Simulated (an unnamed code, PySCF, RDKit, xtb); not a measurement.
# Which structure has the formula GaAlN2H2?, part 2 of 2

Only the formula GaAlN2H2 is given. Aim: find the structure of lowest free energy at 298.15 K, then its properties.

xtb, the unnamed code and PySCF; isolated molecules. Earlier steps stand in the parts before.

## 12. c381a at CCSD(T)/def2-TZVP

Contents of input.yaml:

```yaml
crystal:
  periodic: [false, false, false]
  atoms:
    - {symbol: Al, position_ang: [-0.489882, 1.496068, -0.874123]}
    - {symbol: Ga, position_ang: [-0.325366, 1.903823, 1.744242]}
    - {symbol: N, position_ang: [-1.105786, 0.579154, 0.539910]}
    - {symbol: N, position_ang: [0.276854, 2.786199, 0.109347]}
    - {symbol: H, position_ang: [-1.636926, -0.259858, 0.732130]}
    - {symbol: H, position_ang: [0.811506, 3.633708, -0.028049]}
basis:
  gaussian:
    orbitals: def2-TZVP
correlation:
  method: ccsd_t
  frozen_orbitals: {H: 0, "N": 1, Al: 5, Ga: 9}
```

The run is started by

```console
$ dft run input.yaml --threads 2 --pin off --max-ram 4350MiB --events-out events.jsonl --progress --plain --runs-dir runs
```

Log, shortened:

```text
Warning: RAYON_NUM_THREADS=2 ignored (pool sized by the plan → 2); use --threads N
Functional definition: HF
  name "HF"
[...]
1045 factors; integrals over basis functions are off by at most 1.3e-3 eV
[...]
mean field -61913.31967884 eV, -2275.2725318419 hartree, gradient 2.1e-6 eV, S^2 0.000000; 4 other end points of the search recorded, 0 dependent functions left out; unrestricted orbitals would lower it
unrestricted determinant -61914.40781438 eV, -2275.3125200856 hartree, S^2 0.9193
[...]
reference -61913.31967884 eV, -2275.2725318419 hartree; 14, 14 occupied and 129, 129 virtual orbitals, 1045 factors
second order -19.87268620 eV of doubles, -0.00000000 eV of singles
cycle   1  -18.67209156 eV  change     1.2e0 eV  update   1.6e-1
[...]
cycle  13  -19.58987157 eV  change    2.3e-6 eV  update   4.5e-6
perturbative correction -1.20099942 eV, -0.0441359145 hartree
WARN: these amplitudes may be one of several solutions (largest doubles amplitude 0.22, level shift 0.05 eV)
Total energy: -61934.11054982 eV, -2276.0365822580 hartree
```

Wall time 26 s (2 threads of Intel Xeon Platinum 8375C at 2.90GHz (Ice Lake), shared host); peak memory 1.2 GiB.

For c381a the log finds that unrestricted Hartree-Fock orbitals lie lower, a sign to watch the closed-shell reference there.

## 13. Free energies and the winner

Energies in kcal/mol from c381a; G adds the thermal terms to the CCSD(T)/def2-TZVP energy. The columns left of the relaxed level are at the tight-binding geometries.

```csv
label,SMILES,spin,GFN2-xTB,HF/STO-3G,r2SCAN-D4/def2-SVP,B3LYP/6-31G*,HF/def2-TZVP,MP2/def2-TZVP,CCSD(T)/def2-TZVP,G,share at equilibrium,T1
c381a,[NH]1[Al][NH][Ga]1 ‡,singlet,0.0,0.0,0.0,0.0,0.0,0.0,0.0,0.0,99.4 %,0.021
c324,[NH2][Al][N][Ga] ‡,singlet,-11.7,-34.3,-14.2,-0.9,-17.2,5.0,4.7,3.0,0.6 %,0.018
```

‡ marks the bonded skeleton alone, with all bonds drawn single: no Lewis structure was assigned that passes a check against the bond lengths.

Lowest found: c381a, `[NH]1[Al][NH][Ga]1` ‡, a singlet of point group C2v. Bond lengths: Al1–N3 1.794 Å, Ga2–N3 1.953 Å, Al1–N4 1.794 Å, Ga2–N4 1.953 Å, N3–H5 1.011 Å, N4–H6 1.011 Å. Angles: Al1–N3–Ga2 90.1°, N3–Al1–N4 94.7°, N3–Ga2–N4 85.0°, Al1–N4–Ga2 90.1°, Al1–N3–H5 138.9°, Ga2–N3–H5 130.9°, Al1–N4–H6 138.9°, Ga2–N4–H6 130.9°.

```xyz
6

Al   -0.4899    1.4961   -0.8741
Ga   -0.3254    1.9038    1.7442
N    -1.1058    0.5792    0.5399
N     0.2769    2.7862    0.1093
H    -1.6369   -0.2599    0.7321
H     0.8115    3.6337   -0.0280
```

‡ marks the bonded skeleton alone, with all bonds drawn single: no Lewis structure was assigned that passes a check against the bond lengths.

## 14. Density, orbitals and dipole (PBE0/def2-TZVPD)

Changes to input.yaml since step 12:

```diff
@@ -10,6 +10,4 @@
 basis:
-  gaussian:
-    orbitals: def2-TZVP
-correlation:
-  method: ccsd_t
-  frozen_orbitals: {H: 0, "N": 1, Al: 5, Ga: 9}
+  gaussian: {orbitals: def2-TZVPD}
+hamiltonian: {xc: pbe0}
+output: {forces: true, orbitals: {seedname: orbitals}}
```

The run is started by

```console
$ dft run input.yaml --threads 2 --pin off --max-ram 4350MiB --events-out events.jsonl --progress --plain --runs-dir runs
```

Log, shortened:

```text
Warning: RAYON_NUM_THREADS=2 ignored (pool sized by the plan → 2); use --threads N
Functional definition: PBE0
  name "PBE0"
[...]
1178 factors; their error is unknown
[...]
mean field -61976.08892257 eV, -2277.5792590025 hartree, gradient 6.6e-5 eV, S^2 0.000000; 0 other end points of the search recorded, 0 dependent functions left out
[...]
reference -61976.08895868 eV, -2277.5792603296 hartree; 30, 30 occupied and 159, 159 virtual orbitals, 1178 factors
[...]
Atom 1 at    -0.325366     1.903823     1.744242 Å, force    -0.042697    -0.106619    -0.682752 eV/Å
Atom 2 at    -1.105786     0.579154     0.539910 Å, force     0.169800     0.274698    -0.047807 eV/Å
Atom 3 at     0.276854     2.786199     0.109347 Å, force    -0.169329    -0.272455     0.058641 eV/Å
Atom 4 at    -1.636926    -0.259858     0.732130 Å, force     0.108067     0.168723    -0.064664 eV/Å
Atom 5 at     0.811506     3.633708    -0.028049 Å, force    -0.112165    -0.178211     0.003230 eV/Å
Dipole moment:    -0.013465    -0.033203    -0.213522 e Å
```

Wall time 4.8 s (2 threads of Intel Xeon Platinum 8375C at 2.90GHz (Ice Lake), shared host).

## 15. Frequencies after a tight-binding relaxation (GFN2-xTB)

Contents of start.xyz:

```xyz
6
c381a
Al    -0.489882     1.496068    -0.874123
Ga    -0.325366     1.903823     1.744242
N     -1.105786     0.579154     0.539910
N      0.276854     2.786199     0.109347
H     -1.636926    -0.259858     0.732130
H      0.811506     3.633708    -0.028049
```

The run is started by

```console
$ xtb start.xyz --gfn 2 --ohess tight
```

Log, shortened:

```text
[...]
         ::                     SUMMARY                     ::
         :::::::::::::::::::::::::::::::::::::::::::::::::::::
         :: total energy              -9.109416625932 Eh    ::
         :: gradient norm              0.000182000434 Eh/a0 ::
         :: HOMO-LUMO gap              1.524397283348 eV    ::
         ::.................................................::
         :: SCC energy                -9.192333385676 Eh    ::
         :: -> isotropic ES            0.064770566817 Eh    ::
         :: -> anisotropic ES          0.009015640863 Eh    ::
         :: -> anisotropic XC          0.001943146651 Eh    ::
         :: -> dispersion             -0.003282914473 Eh    ::
         :: repulsion energy           0.082916759743 Eh    ::
         :: add. restraining           0.000000000000 Eh    ::
         :: total charge               0.000000000000 e     ::
         :::::::::::::::::::::::::::::::::::::::::::::::::::::
[...]
          | TOTAL ENERGY               -9.109416625922 Eh   |
          | TOTAL ENTHALPY             -9.076076107951 Eh   |
          | TOTAL FREE ENERGY          -9.113360912639 Eh   |
          | GRADIENT NORM               0.000182178899 Eh/α |
[...]
```

## 16. Electronic excitations (TD-PBE0/def2-SVPD)

An in-house driver calls PySCF's response routines at TD-PBE0/def2-SVPD; it has no typed input.

Log:

```text
coarse grid: 28952 points
cycle   1  E = -2276.9702876490  dE = -1.500e-01  |g| = 8.130e-01  |ddm| = 4.155e+00
cycle   2  E = -2276.4156259078  dE =  5.547e-01  |g| = 1.617e+00  |ddm| = 2.453e+00
cycle   3  E = -2277.1189176332  dE = -7.033e-01  |g| = 1.902e-01  |ddm| = 1.695e+00
cycle   4  E = -2277.1216642999  dE = -2.747e-03  |g| = 1.356e-01  |ddm| = 5.507e-01
cycle   5  E = -2277.1273293306  dE = -5.665e-03  |g| = 5.309e-02  |ddm| = 3.625e-01
cycle   6  E = -2277.1288024359  dE = -1.473e-03  |g| = 1.117e-02  |ddm| = 1.348e-01
cycle   7  E = -2277.1288586606  dE = -5.622e-05  |g| = 2.429e-03  |ddm| = 1.668e-02
cycle   8  E = -2277.1288613066  dE = -2.646e-06  |g| = 4.745e-04  |ddm| = 4.065e-03
final grid: 57912 points
cycle   9  E = -2277.1288422456  dE =  5.207e-07  |g| = 1.086e-03  |ddm| = 4.794e-03
cycle  10  E = -2277.1288380740  dE =  4.172e-06  |g| = 3.052e-03  |ddm| = 9.052e-03
cycle  11  E = -2277.1288428809  dE = -4.807e-06  |g| = 1.194e-04  |ddm| = 6.504e-03
cycle  12  E = -2277.1288428845  dE = -3.638e-09  |g| = 2.110e-05  |ddm| = 1.775e-04
cycle  13  E = -2277.1288428846  dE = -6.958e-11  |g| = 1.126e-05  |ddm| = 4.023e-05
converged SCF energy = -2277.1288428846

Static polarisability (au): isotropic 107.230, principal 63.986 79.431 178.273

Singlet excitations
state   eV       nm        f      main configurations
  1   1.8937    654.7   0.00000   H-1->L 0.99
  2   3.0082    412.2   0.44065   H->L 0.96
  3   3.4012    364.5   0.00074   H-2->L 0.99
  4   4.2456    292.0   0.00197   H-3->L 0.85, H-1->L+2 0.12
  5   4.5794    270.7   0.00008   H->L+1 0.99
  6   4.7266    262.3   0.00000   H-1->L+1 0.99
  7   5.2224    237.4   0.20786   H->L+2 0.96
  8   5.5211    224.6   0.22241   H->L+3 0.82, H-1->L+2 0.18

Triplet excitations (Tamm-Dancoff, eV): 0.6394 1.6066 3.0292
```

The roots found:

```csv
excited state,energy (eV),strength
1,1.894,0.0000
2,3.008,0.4406
3,3.401,0.0007
4,4.246,0.0020
5,4.579,0.0001
6,4.727,0.0000
7,5.222,0.2079
8,5.521,0.2224
```

## 17. NMR shieldings (GIAO PBE0/pcSseg-1)

An in-house driver calls PySCF's response routines at GIAO PBE0/pcSseg-1; it has no typed input.

Log:

```text
coarse grid: 28952 points
cycle   1  E = -2277.1103715656  dE = -1.746e-01  |g| = 1.143e+00  |ddm| = 2.685e+00
cycle   2  E = -2276.6303384015  dE =  4.800e-01  |g| = 1.763e+00  |ddm| = 1.810e+00
cycle   3  E = -2277.2750424681  dE = -6.447e-01  |g| = 3.309e-01  |ddm| = 1.398e+00
cycle   4  E = -2277.2972116156  dE = -2.217e-02  |g| = 1.219e-01  |ddm| = 4.347e-01
cycle   5  E = -2277.2979332895  dE = -7.217e-04  |g| = 7.886e-02  |ddm| = 3.162e-01
cycle   6  E = -2277.3012530047  dE = -3.320e-03  |g| = 1.144e-02  |ddm| = 1.794e-01
cycle   7  E = -2277.3013146892  dE = -6.168e-05  |g| = 2.308e-03  |ddm| = 1.733e-02
cycle   8  E = -2277.3013165848  dE = -1.896e-06  |g| = 5.472e-04  |ddm| = 3.003e-03
final grid: 57912 points
cycle   9  E = -2277.3013021231  dE =  6.380e-07  |g| = 1.268e-03  |ddm| = 3.180e-03
cycle  10  E = -2277.3012973416  dE =  4.782e-06  |g| = 3.457e-03  |ddm| = 8.665e-03
cycle  11  E = -2277.3013028940  dE = -5.552e-06  |g| = 1.045e-04  |ddm| = 6.230e-03
cycle  12  E = -2277.3013028960  dE = -1.959e-09  |g| = 1.849e-05  |ddm| = 9.732e-05
cycle  13  E = -2277.3013028960  dE = -5.184e-11  |g| = 8.713e-06  |ddm| = 1.789e-05
converged SCF energy = -2277.3013028960

GIAO shielding tensors (ppm)
atom      isotropic    diamagn.    paramagn.     s11        s22        s33       span
  0 Al     554.503     795.649    -241.146    438.830    542.707    681.972    243.141
  1 Ga    1866.584    2640.398    -773.814   1676.164   1715.071   2208.516    532.353
  2 N      134.609     321.677    -187.068    -95.614    150.308    349.132    444.746
  3 N      134.623     324.942    -190.319    -95.594    150.314    349.149    444.742
  4 H       29.224      31.770      -2.546     16.981     23.004     47.687     30.706
  5 H       29.224      31.672      -2.448     16.981     23.004     47.688     30.707
```

Isotropic shieldings (absolute, not shifts):

```csv
atoms,shielding (ppm)
Al1,554.5
Ga2,1866.6
N3,134.6
N4,134.6
H5,29.22
H6,29.22
```

## 18. The cation at the same geometry (PBE0/def2-TZVPD)

Changes to input.yaml since step 14:

```diff
@@ -6,3 +6,3 @@
     - {symbol: N, position_ang: [-1.105786, 0.579154, 0.539910]}
-    - {symbol: N, position_ang: [0.276854, 2.786199, 0.109347]}
+    - {symbol: "N", position_ang: [0.276854, 2.786199, 0.109347]}
     - {symbol: H, position_ang: [-1.636926, -0.259858, 0.732130]}
@@ -12,2 +12,3 @@
 hamiltonian: {xc: pbe0}
-output: {forces: true, orbitals: {seedname: orbitals}}
+total_charge: 1
+magnetization: {spin_polarized: true, initial_magnetization: 1}
```

The run is started by

```console
$ dft run input.yaml --threads 2 --pin off --max-ram 4350MiB --events-out events.jsonl --progress --plain --runs-dir runs
```

Log, shortened:

```text
Warning: RAYON_NUM_THREADS=2 ignored (pool sized by the plan → 2); use --threads N
[... 2 set-up lines as earlier in the session ...]
[...]
1178 factors; their error is unknown
[...]
mean field -61968.36415754 eV, -2277.2953791238 hartree, gradient 5.3e-5 eV, S^2 0.773396; 4 other end points of the search recorded, 0 dependent functions left out
reference -61968.36418981 eV, -2277.2953803097 hartree; 30, 29 occupied and 159, 160 virtual orbitals, 1178 factors
Total energy: -61968.36418981 eV, -2277.2953803097 hartree
```

It took 10 s on 2 threads of Intel Xeon Platinum 8375C at 2.90GHz (Ice Lake), shared host; peak memory 0.67 GiB.

Difference from the parent: 7.72 eV.

## 19. The anion at the same geometry (PBE0/def2-TZVPD)

Contents of input.yaml:

```yaml
crystal:
  periodic: [false, false, false]
  atoms:
    - symbol: Al
      position_ang: [-0.489882, 1.496068, -0.874123]
    - symbol: Ga
      position_ang: [-0.325366, 1.903823, 1.744242]
    - symbol: "N"
      position_ang: [-1.105786, 0.579154, 0.539910]
    - symbol: N
      position_ang: [0.276854, 2.786199, 0.109347]
    - symbol: H
      position_ang: [-1.636926, -0.259858, 0.732130]
    - symbol: H
      position_ang: [0.811506, 3.633708, -0.028049]
basis:
  gaussian:
    orbitals: def2-TZVPD
total_charge: -1
magnetization:
  spin_polarized: true
  initial_magnetization: 1
hamiltonian:
  xc: {name: PBE0}
scf:
  lower_state_search: off
```

The run is started by

```console
$ dft run input.yaml --threads 2 --pin off --max-ram 4350MiB --events-out events.jsonl --progress --plain --runs-dir runs
```

Log, shortened:

```text
Warning: RAYON_NUM_THREADS=2 ignored (pool sized by the plan → 2); use --threads N
[... 2 set-up lines as earlier in the session ...]
[...]
1178 factors; their error is unknown
[...]
mean field -61977.67447080 eV, -2277.6375268254 hartree, gradient 7.4e-6 eV, S^2 0.760292; 0 other end points of the search recorded, 0 dependent functions left out
reference -61977.67450846 eV, -2277.6375282091 hartree; 31, 30 occupied and 158, 159 virtual orbitals, 1178 factors
Total energy: -61977.67450846 eV, -2277.6375282091 hartree
Checks for a lower state left out: stability, starts, cluster_reference, orbital_swaps, neighbouring_geometries, increment
```

It took 4.2 s on 2 threads of Intel Xeon Platinum 8375C at 2.90GHz (Ice Lake), shared host; peak memory 0.59 GiB.

Parent less the species with the added electron: 1.59 eV.

## 20. The triplet at the same geometry (PBE0/def2-TZVPD)

Contents of input.yaml:

```yaml
crystal:
  periodic: [false, false, false]
  atoms:
    - {symbol: Al, position_ang: [-0.489882, 1.496068, -0.874123]}
    - {symbol: Ga, position_ang: [-0.325366, 1.903823, 1.744242]}
    - {symbol: "N", position_ang: [-1.105786, 0.579154, 0.539910]}
    - {symbol: N, position_ang: [0.276854, 2.786199, 0.109347]}
    - {symbol: H, position_ang: [-1.636926, -0.259858, 0.732130]}
    - {symbol: H, position_ang: [0.811506, 3.633708, -0.028049]}
basis:
  gaussian:
    orbitals: def2-TZVPD
magnetization:
  spin_polarized: true
  initial_magnetization: 2
hamiltonian:
  xc: pbe0
```

The run is started by

```console
$ dft run input.yaml --threads 2 --pin off --max-ram 4350MiB --events-out events.jsonl --progress --plain --runs-dir runs
```

Log, shortened:

```text
Warning: RAYON_NUM_THREADS=2 ignored (pool sized by the plan → 2); use --threads N
[... 2 set-up lines as earlier in the session ...]
[...]
1178 factors; their error is unknown
[...]
mean field -61975.45120646 eV, -2277.5558233677 hartree, gradient 1.9e-5 eV, S^2 2.004869; 2 other end points of the search recorded, 0 dependent functions left out
reference -61975.45124437 eV, -2277.5558247610 hartree; 31, 29 occupied and 158, 160 virtual orbitals, 1178 factors
Total energy: -61975.45124437 eV, -2277.5558247610 hartree
```

Run time: 8.1 s. Hardware: 2 threads of Intel Xeon Platinum 8375C at 2.90GHz (Ice Lake), shared host; peak memory 0.68 GiB.

It lies 0.64 eV above the singlet.

## 21. Stability of the closed-shell solution (PBE0/def2-SVP)

Contents of calc.py:

```python
# [NH]1[Al]2[NH][Ga]12
from pyscf import gto, dft

mol = gto.Mole()
mol.atom = '''
Al      -0.489882       1.496068      -0.874123
Ga      -0.325366       1.903823       1.744242
N       -1.105786       0.579154       0.539910
N        0.276854       2.786199       0.109347
H       -1.636926      -0.259858       0.732130
H        0.811506       3.633708      -0.028049
'''
mol.spin = 0
mol.basis = 'def2-svp'
mol.verbose = 3
mol.max_memory = 3100
mol.build()

ks = dft.RKS(mol, xc='pbe0')
ks = ks.density_fit(auxbasis='def2-universal-jkfit')
ks.grids.level = 3
ks.max_cycle = 100
ks.kernel()
if not ks.converged:
    ks = ks.newton().run(ks.mo_coeff, ks.mo_occ)

e_final = ks.e_tot
print('Final energy', e_final)
mo_i, mo_e, stable_i, stable_e = ks.stability(internal=True, external=True, return_status=True)
print('stable: internal', stable_i, 'external', stable_e)
```

The run is started by

```console
$ OMP_NUM_THREADS=2 python calc.py
```

Log:

```text
converged SCF energy = -2277.11160339287
Final energy -2277.1116033928683
<class 'pyscf.df.df_jk.DFRKS'> wavefunction is stable in the internal stability analysis
<class 'pyscf.df.df_jk.DFRKS'> wavefunction is stable in the real -> complex stability analysis
<class 'pyscf.df.df_jk.DFRKS'> wavefunction has an RHF/RKS -> UHF/UKS instability
stable: internal True external False
```

The stability test flags a direction of broken symmetry, so one determinant of this kind may describe the structure poorly.

## 22. Outcome

This closing draws on all 2 parts.

```
                                               quantity                                                                                 value
                                 lowest structure found                                                    [NH]1[Al][NH][Ga]1 ‡, singlet, C2v
                                          next finalist                                 [NH2][Al][N][Ga] ‡, singlet, 3.0 kcal/mol higher in G
              share at equilibrium, among the finalists                                                                                99.4 %
                                                 funnel  104 starts, 49 minima at GFN2-xTB, 14 screening runs, 3 rescued, 3 relaxed, 2 ranked
harmonic wavenumbers, lowest and highest (B3LYP/6-31G*)                                                                      93 and 3645 cm⁻¹
                    rotational constants, same geometry                                                          0.2821, 0.1137, 0.08104 cm⁻¹
                        dipole moment (PBE0/def2-TZVPD)                                                                                1.04 D
                          HOMO energy (PBE0/def2-TZVPD)                                                                              -5.97 eV
                          LUMO energy (PBE0/def2-TZVPD)                                                                              -3.18 eV
                        HOMO–LUMO gap (PBE0/def2-TZVPD)                                                                               2.79 eV
                  lowest excitation (TD-PBE0/def2-SVPD)                                                                   1.89 eV (f = 0.000)
           strongest of the states computed, same level                                                                   3.01 eV (f = 0.441)
    lowest triplet excitation, same level, Tamm-Dancoff                                                                               0.64 eV
                             vertical ionisation energy                                                                               7.72 eV
                             vertical electron affinity                                                                               1.59 eV
                          vertical triplet less singlet                                                                              +0.64 eV
```

**Reading.** The lowest structure found is `[NH]1[Al][NH][Ga]1` ‡. The margin, 3.0 kcal/mol, is modest. MP2/def2-TZVP already puts its bonding pattern lowest among the structures in one piece; GFN2-xTB favours the singlet [NH][Al][NH][Ga] ‡ (c734, not a finalist); HF/STO-3G favours the triplet [AlH2][N][N][Ga] (c764b, not a finalist); r2SCAN-D4/def2-SVP favours the singlet [NH2][Al][N][Ga] ‡ (c278a, not a finalist); B3LYP/6-31G* and HF/def2-TZVP favour the singlet [NH2][Al][N][Ga] ‡. A large T1 diagnostic among the finalists warns that one reference determinant may not suffice. It concerns: the winner. The stability test flags a direction of broken symmetry, so one determinant of this kind may describe the structure poorly. The search is not exhaustive (a finite list of starts, one conformer a finalist), so a lower isomer can't be ruled out. Patterns outside the rules of the enumeration were met only by chance.

‡ marks the bonded skeleton alone, with all bonds drawn single: no Lewis structure was assigned that passes a check against the bond lengths.
